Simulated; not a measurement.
# RbAgBr2 (ordered alloy on rocksalt lattice): testing the settings of optics runs

Which of these optics inputs for RbAgBr2 (ordered alloy on rocksalt lattice) end well? Each is run as it stands.

Computed with an electronic-structure code (plane waves, PAW; the settings change from run to run, as each input shows, unless a step's input says otherwise).

**1. The structure to begin with**

Symmetry: P4/mmm, No. 123, tetragonal system. The conventional cell has a = 4.518 Å, b = 4.518 Å, c = 6.356 Å, α = 90.00°, β = 90.00°, γ = 90.00°. Rb (site symmetry 4/mmm) is surrounded by 6 Br at 3.18 to 3.19 Å. Br (site symmetry 4/mmm) has 2 Rb at 3.18 Å and 4 Ag at 3.19 Å as nearest neighbours. Around Ag (site symmetry 4/mmm) lie 6 Br at 3.18 to 3.19 Å. Br (site symmetry 4/mmm) is surrounded by 2 Ag at 3.18 Å and 4 Rb at 3.19 Å.

Coordinates:

```
CELL_PARAMETERS angstrom
4.51799 0.00000 0.00000
0.00000 4.51799 0.00000
0.00000 0.00000 6.35632
ATOMIC_POSITIONS crystal
Rb 0.00000 0.00000 0.00000
Br 0.00000 0.00000 0.50000
Ag 0.50000 0.50000 0.50000
Br 0.50000 0.50000 0.00000
```

Cell and atoms come from an earlier r2SCAN relaxation.

For scale, an earlier run with the standard settings (PBE, 4×4×4, gaussian width 0.1 eV, scissors 0 eV) gave ε∞ 4.30 (xx, yy), 4.37 (zz); tallest peak of ε₂: 5.1 at 3.75 eV.

**2. Try 1**

Contents of input.yaml:

```yaml
crystal:
  lattice:
    - [4.5179929585, 0.0, 0.0]
    - [0.0, 4.5179929585, 0.0]
    - [0.0, 0.0, 6.3563247606]
  atoms:
    - { symbol: Rb, position: [0.0, 0.0, 0.0] }
    - { symbol: Br, position: [0.0, 0.0, 0.5] }
    - { symbol: Ag, position: [0.5, 0.5, 0.5] }
    - { symbol: Br, position: [0.5, 0.5, 0.0] }
kpoints:
  mp_grid: { grid: [1, 1, 1] }
hamiltonian:
  xc: r2scan
scf:
  occupations: { method: fixed }
output:
  optics:
    e_range: [0, 6]
    de: 0.2
    sigma: 0.03
    scissors: 0
    scheme: gaussian
    bands: auto
```

Launch:

```console
$ dft run input.yaml --threads 4 --pin off --max-ram 3686MiB --backend cpu --events-out ev --progress --plain --runs-dir out
```

The log of the run:

```text
Warning: RAYON_NUM_THREADS=4 ignored (pool sized by the plan → 4); use --threads N
Engine: dft, aarch64-unknown-linux-gnu
Pseudopotentials: kind: paw
Pseudopotential: Rb, paw, valence charge 9, recommended cutoff 500 eV (meta_gga), Rb.paw
Pseudopotential: Br, paw, valence charge 7, recommended cutoff 500 eV (meta_gga), Br.paw
Pseudopotential: Ag, paw, valence charge 19, recommended cutoff 500 eV (meta_gga), Ag.paw
Functional definition: r2SCAN
  parameter k0 = 0.174
  parameter k1 = 0.065
  parameter a1 = 4.9479
  exchange = r2scan_x(k0 = k0, k1 = k1, a1 = a1)
  correlation = r2scan_c
Crystal: 4 atoms, lattice volume = 129.747 Å³
Basis set: ecut = 500 eV, 3299 PW (Γ), exchange–correlation on 144×144×192 points (64 copies of the dense FFT grid, shifted against one another)
Bands: 26, of which v1, the nominal top of the filled ones, is band 21 counted from 1 (20 counted from 0)
Symmetry: 16 space group operations
Space group: P4/mmm (ITA 123), of the structure as read, at distance tolerance 5.1e-5 Å
k-points: 1
Non-local potential: Rb, projectors of the file, l = 0: 3, l = 1: 2, l = 2: 2
Non-local potential: Br, projectors of the file, l = 0: 2, l = 1: 2, l = 2: 2
Non-local potential: Ag, projectors of the file, l = 0: 3, l = 1: 2, l = 2: 2, l = 3: 1
PAW form: soft (Blöchl's): semilocal exchange-correlation on the pseudo side does not see the compensation charge
PAW frozen core: Rb, regenerated for the run's functional (the file was generated under x = pbe(κ = 0.804, μ = 0.2195149727645171), c = pbe(β = 0.06672455060314922))
PAW frozen core: Br, regenerated for the run's functional (the file was generated under x = pbe(κ = 0.804, μ = 0.2195149727645171), c = pbe(β = 0.06672455060314922))
PAW frozen core: Ag, regenerated for the run's functional (the file was generated under x = pbe(κ = 0.804, μ = 0.2195149727645171), c = pbe(β = 0.06672455060314922))
PAW one-centre angular grid: Rb, 302 points (default); XC on 160 Gauss nodes
PAW one-centre angular grid: Br, 302 points (default); XC on 160 Gauss nodes
PAW one-centre angular grid: Ag, 590 points (default); XC on 160 Gauss nodes
Initial density: superposition of atomic densities (neutral atoms: chi_scale 0, normalization atom), corrected by the library's trained network
Initial wavefunctions: pseudopotential atomic-orbital guess
Functional: x = r2scan, c = r2scan; τ floored in thin density (d = 2e-4 eV/Å³)
SCF iter   1: F=—  HF=-16468.752677 eV  |F-HF|=—  |Δ(HF+E_count)|=         —  Δρ=1.69e-2  dr2=7.59e-1  dr2_τ=6.47e-2  ethr=1.77e-3  ⟨swp⟩=5.0  Hψ=93  notcnv=0  defer=3
preconditioner: auto → Resta (q_TF=auto, 2.261 Å⁻¹)  ε∞=4.0  [insulator: Δε(μ)=2.461 eV  Ē_g=10.702 eV  n_scr=28 (ndim 8)  ℏωp=18.4 eV  f_vac=0.060  ε∞_Penn≈4.0]
SCF iter   2: F=—  HF=-16468.593746 eV  |F-HF|=—  |Δ(HF+E_count)|=   1.59e-1  Δρ=8.62e-3  dr2=1.85e-1  dr2_τ=3.51e-3  ethr=1.77e-3  ⟨swp⟩=4.0  Hψ=53  notcnv=0  defer=3
SCF iter   3: F=—  HF=-16468.566108 eV  |F-HF|=—  |Δ(HF+E_count)|=   2.76e-2  Δρ=2.80e-3  dr2=1.14e-2  dr2_τ=1.12e-3  ethr=4.41e-4  ⟨swp⟩=3.0  Hψ=43  notcnv=0  defer=3
SCF iter   4: F=—  HF=-16468.570254 eV  |F-HF|=—  |Δ(HF+E_count)|=   4.15e-3  Δρ=1.21e-3  dr2=1.64e-3  dr2_τ=9.93e-5  ethr=2.71e-5  ⟨swp⟩=3.0  Hψ=49  notcnv=0  defer=3
SCF iter   5: F=—  HF=-16468.571335 eV  |F-HF|=—  |Δ(HF+E_count)|=   1.08e-3  Δρ=1.93e-4  dr2=5.49e-5  dr2_τ=3.43e-6  ethr=3.91e-6  ⟨swp⟩=3.0  Hψ=48  notcnv=0  defer=3
SCF iter   6: F=—  HF=-16468.571398 eV  |F-HF|=—  |Δ(HF+E_count)|=   6.25e-5  Δρ=4.13e-5  dr2=2.64e-6  dr2_τ=4.14e-7  ethr=1.31e-7  ⟨swp⟩=2.0  Hψ=43  notcnv=0  defer=3
SCF iter   7: F=—  HF=-16468.571459 eV  |F-HF|=—  |Δ(HF+E_count)|=   6.16e-5  Δρ=5.85e-6  dr2=6.37e-8  dr2_τ=6.35e-9  ethr=6.29e-9  ⟨swp⟩=2.0  Hψ=41  notcnv=0  defer=2
SCF iter   8: F=—  HF=-16468.571459 eV  |F-HF|=—  |Δ(HF+E_count)|=   9.40e-8  Δρ=1.17e-6  dr2=2.53e-9  dr2_τ=2.85e-10  ethr=1.52e-10  ⟨swp⟩=2.0  Hψ=41  notcnv=0  defer=2
SCF iter   9: F=—  HF=-16468.571459 eV  |F-HF|=—  |Δ(HF+E_count)|=   1.80e-9  Δρ=2.47e-7  dr2=2.36e-10  dr2_τ=7.33e-12  ethr=6.02e-12  ⟨swp⟩=2.0  Hψ=42  notcnv=0  defer=2
SCF iter  10: F=—  HF=-16468.571459 eV  |F-HF|=—  |Δ(HF+E_count)|=  3.64e-12  Δρ=6.29e-8  dr2=1.24e-11  dr2_τ=7.20e-13  ethr=1.00e-12  ⟨swp⟩=2.0  Hψ=31  notcnv=0  defer=2
SCF iter  11: F=-16468.571459 eV  HF=-16468.571459 eV  |F-HF|=3.64e-12  |Δ(HF+E_count)|=  1.09e-11  Δρ=1.30e-8  dr2=2.51e-13  dr2_τ=3.40e-14  ethr=1.00e-12  ⟨swp⟩=8.0  Hψ=102  notcnv=0
SCF 1 converged in 11 iterations: F = -16468.571459 eV  dr2 = 2.51e-13
NSCF: frozen V_eff on 1 k-points
Optics k sum: 0 of 1 k-points
[...]
output.optics: what the bands over the 100 summed would add to eps1, eps2 and the energy-loss function is held between a lower and an upper bound (12 Lanczos steps). eps1, eps2 and their loss function (loss_summed_bands) are given on every row as the summed bands alone make them. Along an axis, on a row where the two bounds hold the loss function to about 1 % of the greater of itself and 0.5 % of |1/eps|, its cell (loss_completed) is given, with the completed eps1 and eps2 that it is formed of (a cell that is left empty reads nan in the table and null in the record). The two bounds hold it so along every axis on all 31 rows up to 6.000 eV. The run works to bound the rows up to 27.468 eV and no higher ones: a peak of the loss function over that energy may be left empty with no warning. To have the run work for it, set output.optics.bands.spectra_wanted_up_to to a higher energy. perfect_screening_sum, loss_f_sum_n_eff and, beside carriers, perfect_screening_limit are those of loss_summed_bands: over the bounded function the two sums would run over rows that are not all bounded, and lack what the bands left out lay past the top of the energy grid. Bounded is said of the bands left out alone, which are those that the basis at basis.ecutwfc holds: it says nothing of that cutoff, of the k-point mesh, of what the sum inside its cells errs by (eps2_relative_error), of the factors of all_electron_strengths, nor of how far the SCF is converged. The bands left out are taken at the k-points, and what their mean over the points' cells stands off that by is in neither bound: what is assumed of it, which the test of a row counts in, is 0.43 % of |eps| at the most among the values given; a lone k-point or star has no spread of its own, and two or three are taken to part by no less than one; an output.optics.nscf_kmesh whose points fall into four stars or more gives its own (unshifted, two points a side of a simple cubic cell, which gave two of 64 atoms their empty rows back, and three of a face- or body-centred one)
SCF converged after 11 iterations
Free energy (F): -16468.571459 eV
Harris-Foulkes:  -16468.571459 eV  (|F-HF|=3.64e-12)
Internal energy: -16468.571459 eV  (E = F + TS)
E sigma→0 (E₀):  -16468.571459 eV
Fermi energy:    3.114823 eV
--- Per-component energies (eV) ---
  E_band       = -569.122628
  E_kinetic    = 1001.251293
  E_local      = -4756.987325  (includes V_loc(G=0)·N_el)
  E_nonlocal   = 399.270527
  E_hartree    = 1942.324022
  E_xc         = -806.873368
  E_vxc        = -645.012971  (∫ρ·V_xc dr)
  E_paw        = -11100.694553  (= ΣΔE_a)
  E_vpaw       = -490.786499  (= ΣTr[D̂ρ^β])
  E_aug_tail   = 0.000062  (compensation charges beyond the density's cutoff)
  E_vtau       = 38.494252  (kinetic-family band-sum trace: ∫τ·v_τ [+ j·A + Jᵃ·Aᵃ] dr)
  E_ewald      = -3145.889492
  E_core_change = -0.972626  (= ΣΔE_core)
  E_smearing   = -0.000000  (= −TS)
  E_closure    = -0.000000  (closes the sum)
  Σ components = -16468.571459   (vs F -16468.571459, Δ=0.00e0)
--- Band table (eV) ---
  k-point 0: bands = ["-89.3717", "-52.0628", "-52.0628", "-51.9960", "-22.0627", "-9.7340", "-9.5725", "-5.8065", "-5.7065", "-5.7065", "0.5308", "0.6291", "0.6846", "0.6846", "0.7336", "1.8329", "2.5545", "2.5545", "3.0865", "3.1148", "3.1148", "4.9325", "9.3655", "10.3690", "11.6590", "11.6590"]
```

Wall time 6 s (4 threads of Arm Neoverse V2, shared host); peak memory 0.83 GiB.

From the head of optics.tsv:

```
# eps_inf(xx yy zz) = 4.262616 4.262616 4.268878
# eps_inf_bands = all
# eps_inf_summed_bands(xx yy zz) = 4.238013 4.238013 4.243544
# eps_inf_completed(xx yy zz) = 4.262616 4.262616 4.268878
# eps2_relative_error = 0.0391
# eps_inf_relative_error = 0.0064
# f_sum_n_eff(xx yy zz) = 33.566776 33.566776 33.485868 of n_electrons = 42.000000
# n_bands = 100
# n_bands_set_by = photon_energy
# valid_up_to_ev = 29.738167
# least_direct_gap_ev = 1.817690e0 at k(fractional) = 0.000000 0.000000 0.000000, k_point = 0, channel = 0, bands = 20 21 (counted from 0)
```

The dielectric function from optics.tsv (yy equals xx) (narrow peaks fall between the rows):

```tsv
E (eV)	ε₂ xx	ε₂ zz	ε₁ xx	ε₁ zz
1.20	0.00	0.00	4.47	4.46
1.40	0.00	0.00	4.57	4.57
1.60	0.00	0.00	4.73	4.72
1.80	0.03	0.03	5.03	5.04
2.00	0.36	0.45	5.13	5.17
2.20	0.42	0.64	5.30	5.15
2.40	0.71	0.69	5.72	5.14
2.60	1.28	0.82	5.66	5.27
2.80	1.64	0.91	5.62	5.43
3.00	2.05	1.09	5.49	5.72
3.20	2.26	1.63	5.30	6.13
3.40	2.57	2.42	5.34	6.63
3.60	3.00	3.55	5.33	6.34
3.80	4.07	4.58	5.04	5.39
4.00	4.77	5.46	3.94	4.31
4.20	4.14	5.04	2.49	2.30
4.40	3.61	3.54	2.17	1.81
4.60	3.02	3.37	1.80	1.79
4.80	2.12	2.58	1.65	1.39
5.00	1.69	1.68	1.99	1.31
5.20	1.60	0.95	2.09	1.88
5.40	1.17	0.67	2.52	2.58
5.60	1.27	0.69	2.84	3.55
5.80	1.23	1.42	3.05	4.21
6.00	1.31	2.13	3.38	4.21
```

Tallest peaks of ε₂ (mean of the periodic axes): 5.0 at 4.00 eV.

**Diagnosis.** No error, yet the numbers are spoiled by the input. The mesh is a single k point. Fix: use a mesh like that of the sound run.

**3. Try 2**

input.yaml, as its differences from that of step 2:

```diff
@@ -11,5 +11,5 @@
 kpoints:
-  mp_grid: { grid: [1, 1, 1] }
+  mp_grid: { grid: [4, 4, 4] }
 hamiltonian:
-  xc: r2scan
+  xc: pbesol
 scf:
@@ -18,7 +18,8 @@
   optics:
-    e_range: [0, 6]
-    de: 0.2
-    sigma: 0.03
-    scissors: 0
-    scheme: gaussian
-    bands: auto
+    e_range: [0, 10]
+    de: 0.1
+    sigma: 0.25
+    scissors: 1.5
+    scheme: fermi_dirac
+    bands: { spectra_wanted_up_to: 10 }
+    kdotp_interpolation: "off"
```

Launch:

```console
$ dft run input.yaml --threads 4 --pin off --max-ram 3686MiB --backend cpu --events-out ev --progress --plain --runs-dir out
```

The log of the run:

```text
Warning: RAYON_NUM_THREADS=4 ignored (pool sized by the plan → 4); use --threads N
[... 2 set-up lines as earlier in the session ...]
Pseudopotential: Rb, paw, valence charge 9, recommended cutoff 420 eV (normal), Rb.paw
Pseudopotential: Br, paw, valence charge 7, recommended cutoff 420 eV (normal), Br.paw
Pseudopotential: Ag, paw, valence charge 19, recommended cutoff 420 eV (normal), Ag.paw
Functional definition: PBEsol
  exchange = pbesol_x
  correlation = pbesol_c
Crystal: 4 atoms, lattice volume = 129.747 Å³
Basis set: ecut = 420 eV, 2509 PW (Γ)
Bands: 26, of which v1, the nominal top of the filled ones, is band 21 counted from 1 (20 counted from 0)
[... 2 set-up lines as earlier in the session ...]
k-points: 18 of 64
[... 4 set-up lines as earlier in the session ...]
PAW frozen core: Rb, regenerated for the run's functional, and the local potential with it (the file was generated under x = pbe(κ = 0.804, μ = 0.2195149727645171), c = pbe(β = 0.06672455060314922))
PAW frozen core: Br, regenerated for the run's functional, and the local potential with it (the file was generated under x = pbe(κ = 0.804, μ = 0.2195149727645171), c = pbe(β = 0.06672455060314922))
PAW frozen core: Ag, regenerated for the run's functional, and the local potential with it (the file was generated under x = pbe(κ = 0.804, μ = 0.2195149727645171), c = pbe(β = 0.06672455060314922))
PAW one-centre angular grid: Rb, 110 points (default); XC on 64 Gauss nodes
PAW one-centre angular grid: Br, 110 points (default); XC on 64 Gauss nodes
PAW one-centre angular grid: Ag, 590 points (default); XC on 64 Gauss nodes
[... 2 set-up lines as earlier in the session ...]
Functional: x = pbesol(κ = 0.804, μ = 0.12345679012345678), c = pbesol(β = 0.046)
SCF iter   1: F=—  HF=-16215.452003 eV  |F-HF|=—  |Δ(HF+E_count)|=         —  Δρ=3.45e-3  dr2=1.92e-2  ethr=1.77e-3  ⟨swp⟩=5.2  Hψ=1749  notcnv=0  defer=47
preconditioner: auto → Resta (q_TF=auto, 2.261 Å⁻¹)  ε∞=4.2  [insulator: Δε(μ)=1.002 eV  Ē_g=10.260 eV  n_scr=28 (ndim 8)  ℏωp=18.4 eV  f_vac=0.059  ε∞_Penn≈4.2]
SCF iter   2: F=—  HF=-16215.448545 eV  |F-HF|=—  |Δ(HF+E_count)|=   3.46e-3  Δρ=1.25e-3  dr2=2.88e-3  ethr=4.58e-5  ⟨swp⟩=2.1  Hψ=884  notcnv=0  defer=50
SCF iter   3: F=—  HF=-16215.448113 eV  |F-HF|=—  |Δ(HF+E_count)|=   4.32e-4  Δρ=5.33e-4  dr2=4.63e-4  ethr=6.85e-6  ⟨swp⟩=2.0  Hψ=686  notcnv=0  defer=51
SCF iter   4: F=—  HF=-16215.448151 eV  |F-HF|=—  |Δ(HF+E_count)|=   3.78e-5  Δρ=1.67e-4  dr2=3.80e-5  ethr=1.10e-6  ⟨swp⟩=2.6  Hψ=746  notcnv=0  defer=48
SCF iter   5: F=—  HF=-16215.448189 eV  |F-HF|=—  |Δ(HF+E_count)|=   3.86e-5  Δρ=3.44e-5  dr2=2.23e-6  ethr=9.05e-8  ⟨swp⟩=2.2  Hψ=717  notcnv=0  defer=35
SCF iter   6: F=—  HF=-16215.448208 eV  |F-HF|=—  |Δ(HF+E_count)|=   1.87e-5  Δρ=1.00e-5  dr2=1.91e-7  ethr=5.30e-9  ⟨swp⟩=2.0  Hψ=727  notcnv=0  defer=23
SCF iter   7: F=—  HF=-16215.448208 eV  |F-HF|=—  |Δ(HF+E_count)|=   2.99e-7  Δρ=2.36e-6  dr2=1.23e-8  ethr=4.56e-10  ⟨swp⟩=2.1  Hψ=718  notcnv=0  defer=23
SCF iter   8: F=—  HF=-16215.448208 eV  |F-HF|=—  |Δ(HF+E_count)|=   2.43e-8  Δρ=5.77e-7  dr2=5.07e-10  ethr=2.92e-11  ⟨swp⟩=2.0  Hψ=729  notcnv=0  defer=23
SCF iter   9: F=—  HF=-16215.448208 eV  |F-HF|=—  |Δ(HF+E_count)|=  4.22e-10  Δρ=1.02e-7  dr2=2.78e-11  ethr=1.21e-12  ⟨swp⟩=2.0  Hψ=744  notcnv=0  defer=23
SCF iter  10: F=-16215.448208 eV  HF=-16215.448208 eV  |F-HF|=3.64e-12  |Δ(HF+E_count)|=  1.09e-11  Δρ=4.57e-8  dr2=3.49e-12  ethr=1.00e-12  ⟨swp⟩=9.5  Hψ=1921  notcnv=0
SCF 1 converged in 10 iterations: F = -16215.448208 eV  dr2 = 3.49e-12
NSCF: frozen V_eff on 18 k-points
SCF converged after 10 iterations
Free energy (F): -16215.448208 eV
Harris-Foulkes:  -16215.448208 eV  (|F-HF|=3.64e-12)
Internal energy: -16215.448208 eV  (E = F + TS)
E sigma→0 (E₀):  -16215.448208 eV
Fermi energy:    3.493909 eV
--- Per-component energies (eV) ---
  E_band       = -539.379436
  E_kinetic    = 987.428446
  E_local      = -4751.294532  (includes V_loc(G=0)·N_el)
  E_nonlocal   = 403.028333
  E_hartree    = 1937.423657
  E_xc         = -833.175635
  E_vxc        = -574.493396  (∫ρ·V_xc dr)
  E_paw        = -10813.600226  (= ΣΔE_a)
  E_vpaw       = -478.895988  (= ΣTr[D̂ρ^β])
  E_aug_tail   = 0.000291  (compensation charges beyond the density's cutoff)
  E_ewald      = -3145.889492
  E_core_change = 0.630950  (= ΣΔE_core)
  E_smearing   = -0.000000  (= −TS)
  E_closure    = 0.000000  (closes the sum)
  Σ components = -16215.448208   (vs F -16215.448208, Δ=0.00e0)
--- Band table (eV; the first three rows and the last of 18) ---
  k-point 0: bands = ["-85.9167", "-49.4721", "-49.4703", "-49.4703", "-20.9512", "-9.8312", "-9.5908", "-5.3023", "-5.1561", "-5.1561", "1.4301", "1.5253", "1.5676", "1.5676", "1.5693", "1.6884", "2.2256", "2.2256", "2.7843", "2.8549", "2.8549", "4.5459", "8.8327", "9.4979", "11.1829", "11.1829"]
  k-point 1: bands = ["-85.9167", "-49.4721", "-49.4703", "-49.4703", "-20.9509", "-9.8519", "-9.5980", "-5.1789", "-5.1551", "-5.1551", "1.0406", "1.4309", "1.5255", "1.5384", "1.5384", "1.9658", "2.2291", "2.2291", "2.4334", "2.8763", "2.8763", "5.2771", "8.8958", "9.3595", "11.2083", "11.3669"]
  k-point 2: bands = ["-85.9167", "-49.4721", "-49.4703", "-49.4703", "-20.9505", "-9.8740", "-9.6027", "-5.1540", "-5.1540", "-5.0512", "0.7820", "1.4317", "1.5113", "1.5113", "1.5257", "1.7900", "2.2292", "2.2292", "2.3569", "2.8992", "2.8992", "6.1602", "8.7667", "8.9679", "10.9090", "11.3680"]
  k-point 17: bands = ["-85.9167", "-49.4721", "-49.4704", "-49.4704", "-20.9314", "-9.7767", "-9.5651", "-5.3680", "-5.3680", "-5.0080", "0.8381", "1.4335", "1.4335", "1.4768", "1.4768", "1.6290", "1.6683", "2.0498", "2.5452", "2.6983", "2.6983", "6.7406", "9.7874", "9.7874", "10.1532", "11.7392"]
```

Wall time 6.1 s (4 threads of Arm Neoverse V2, shared host); peak memory 0.48 GiB.

From the head of optics.tsv:

```
# eps_inf(xx yy zz) = 3.853004 3.853004 3.835125
# eps_inf_bands = all
# eps_inf_summed_bands(xx yy zz) = 3.718568 3.718568 3.702079
# eps_inf_completed(xx yy zz) = 3.853004 3.853004 3.835125
# eps_inf_relative_error = 0.0272
# f_sum_n_eff(xx yy zz) = 23.148305 23.148305 23.157512 of n_electrons = 42.000000
# n_bands = 46
# n_bands_set_by = photon_energy
# valid_up_to_ev = 16.775039
# least_direct_gap_ev = 1.691058e0 at k(fractional) = 0.000000 0.000000 0.000000, k_point = 0, channel = 0, bands = 20 21 (counted from 0)
```

The dielectric function from optics.tsv (yy equals xx), one row in 6 (narrow peaks fall between the rows):

```
E (eV)  ε₂ xx  ε₂ zz  ε₁ xx  ε₁ zz
  1.60   0.00   0.00   3.92   3.90
  2.20   0.03   0.03   4.17   4.15
  2.80   0.22   0.28   4.61   4.56
  3.40   0.70   0.63   5.04   4.64
  4.00   1.72   0.98   5.46   5.62
  4.60   3.32   3.41   4.70   5.67
  5.20   3.37   4.27   3.19   3.02
  5.80   2.67   2.69   2.44   1.94
  6.40   2.22   1.75   2.18   2.42
  7.00   1.45   2.19   2.68   2.91
  7.60   1.97   2.08   3.52   2.76
  8.20   3.10   2.78   3.47   3.20
  8.80   3.56   3.11   2.39   2.21
  9.40   3.38   2.95   2.17   2.46
 10.00   3.89   3.80   1.45   1.90
```

The columns hold the bands summed alone, whose ε₁ at zero energy is 3.72 (xx, yy), 3.70 (zz), below the completed ε∞ of 3.85 (xx, yy), 3.84 (zz).

Tallest peaks of ε₂ (mean of the periodic axes): 3.8 at 5.00 eV, 3.5 at 8.60 eV. ε₂ still climbs above these at the end of the range, so the main peak lies higher.

(Continued in part 2 of 2.)
